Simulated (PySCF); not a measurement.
**One shape, several levels: SiCNCl2 (SMILES N#C[Si](Cl)Cl)**

Aim: a comparison of 3 runs (UMP2/x2c-SVPall, UMP2/x2c-TZVPall, UMP2/x2c-TZVPPall) of SiCNCl2. Input form: a Python script.

The results are computed with PySCF 2.14.0.

## (1) The system as given

SiCNCl2 has 5 atoms, charge 0, and is taken as a doublet. As SMILES, `N#C[Si](Cl)Cl`. Geometry: relaxed at PBE0-D4/def2-TZVP.

Bond lengths: N1–C2 1.153 Å, C2–Si3 1.837 Å, Si3–Cl4 2.030 Å, Si3–Cl5 2.030 Å. Angles: N1–C2–Si3 173.8°, C2–Si3–Cl4 108.0°, C2–Si3–Cl5 108.0°, Cl4–Si3–Cl5 112.0°.

## (2) A single-point energy at UMP2/x2c-SVPall (sfX2C) (run 1)

Contents of geometry.xyz:

```xyz
5

N      1.201600    -1.321300     1.493500
C      0.679800    -0.711000     0.665600
Si    -0.019800     0.182100    -0.779800
Cl    -1.952900    -0.397300    -0.997900
Cl     0.141100     2.173800    -0.422800
```

Contents of input.py:

```python
from pyscf import gto, mp

mol = gto.M(
    atom='geometry.xyz',
    max_memory=1860,
    verbose=3,
    spin=1,
    basis='x2c-svpall',
)

hf = mol.UHF()
hf = hf.x2c()
hf.conv_tol = 1e-10
hf.kernel()
if not hf.converged:
    hf = hf.newton().run(hf.mo_coeff, hf.mo_occ)

pt = mp.MP2(hf, frozen=17).run()
e_final = pt.e_tot
print('E(%s) = %.9f' % ('MP2', e_final))
```

The run is started by

```console
OMP_NUM_THREADS=1 python input.py
```

The log of the run:

```text
converged SCF energy = -1303.27795266444  <S^2> = 0.77805219  2S+1 = 2.0278582
E(UMP2) = -1303.88480355425  E_corr = -0.606850889807386
E(SCS-UMP2) = -1303.86315880721  E_corr = -0.585206142767023
E(MP2) = -1303.884803554
```

Wall time 4.5 s (1 thread of Arm Neoverse V1, shared host); peak memory 0.2 GiB.

## (3) The energy at UMP2/x2c-TZVPall (sfX2C) (run 2)

Contents of mol.xyz:

```xyz
5
CCl2NSi
N      1.201600    -1.321300     1.493500
C      0.679800    -0.711000     0.665600
Si    -0.019800     0.182100    -0.779800
Cl    -1.952900    -0.397300    -0.997900
Cl     0.141100     2.173800    -0.422800
```

Contents of job.py:

```python
from pyscf import gto, mp

mol = gto.M(
    atom='mol.xyz',
    max_memory=1860,
    basis='x2c-tzvpall',
    spin=1,
    verbose=4,
)

mf = mol.UHF()
mf = mf.x2c()
mf.conv_tol = 1e-10
mf.kernel()
if not mf.converged:
    mf = mf.newton().run(mf.mo_coeff, mf.mo_occ)

pt = mp.MP2(mf, frozen=17).run()
e_final = pt.e_tot
print('E = %.10f Eh' % e_final)
```

The run is started by

```console
OMP_NUM_THREADS=1 python job.py
```

The log of the run:

```text
PySCF version 2.14.0

[... 169 lines left out ...]
converged SCF energy = -1303.85649380896  <S^2> = 0.77786427  2S+1 = 2.0276728
[... 1 line left out ...]
******** <class 'pyscf.mp.ump2.UMP2'> ********
nocc = (np.int64(14), np.int64(13)), nmo = (156, 156)
frozen orbitals 17
E(UMP2) = -1304.64177711236  E_corr = -0.785283303399289
E(SCS-UMP2) = -1304.62191177017  E_corr = -0.765417961208115
E_corr(same-spin) = -0.204140772543498
E_corr(oppo-spin) = -0.581142530855791
E = -1304.6417771124 Eh
```

Wall time 92 s (1 thread of Arm Neoverse V1, shared host); peak memory 1.8 GiB.

## (4) The energy at UMP2/x2c-TZVPPall (sfX2C) (run 3)

Contents of input.py:

```python
from pyscf import gto, scf, mp

mol = gto.M(
    atom='''
N    1.201600  -1.321300   1.493500
C    0.679800  -0.711000   0.665600
Si  -0.019800   0.182100  -0.779800
Cl  -1.952900  -0.397300  -0.997900
Cl   0.141100   2.173800  -0.422800
''',
    verbose=3,
    charge=0,
    spin=1,
    max_memory=1860,
    basis='x2c-tzvppall',
)

mf = scf.UHF(mol)
mf = mf.sfx2c1e()
mf.conv_tol = 1e-10
mf.kernel()
if not mf.converged:
    mf = mf.newton().run(mf.mo_coeff, mf.mo_occ)

pt = mp.MP2(mf, frozen=17).run()
e_final = pt.e_tot
print('Final energy', e_final)
```

The run is started by

```console
OMP_NUM_THREADS=1 python input.py
```

The log of the run:

```text
converged SCF energy = -1303.85680327341  <S^2> = 0.7777671  2S+1 = 2.027577
E(UMP2) = -1304.65018209161  E_corr = -0.793378818201426
E(SCS-UMP2) = -1304.63061914942  E_corr = -0.773815876007619
Final energy -1304.650182091614
```

Run time: 1.9 min. Hardware: 1 thread of Arm Neoverse V1, shared host; peak memory 2.5 GiB.

## (5) Overview of the runs

```tsv
run	level	energy (Eh)	dipole moment (D) of the reference	HOMO energy (eV)	LUMO energy (eV)	wall time
1	UMP2/x2c-SVPall (sfX2C)	-1303.884804	2.63	-10.55	0.01	4.5 s
2	UMP2/x2c-TZVPall (sfX2C)	-1304.641777	2.75	-10.65	0.03	92 s
3	UMP2/x2c-TZVPPall (sfX2C)	-1304.650182	2.75	-10.65	0.03	1.9 min
```

## (6) What came out

```
                                                         quantity           value
                                              run 3: total energy  -1304.65018 Eh
                      run 3: dipole moment (Hartree–Fock density)          2.75 D
run 3: HOMO energy (Hartree–Fock orbitals) (highest over α and β)       -10.65 eV
 run 3: LUMO energy (Hartree–Fock orbitals) (lowest over α and β)         0.03 eV
              run 3: correlation energy (17 core orbitals frozen)      -793.4 mEh
                         run 3: ⟨S²⟩ of the reference determinant           0.778
```

What this shows: Over the runs the total energy spans 20.827 eV. All runs together took 3.5 min, the longest 1.9 min.
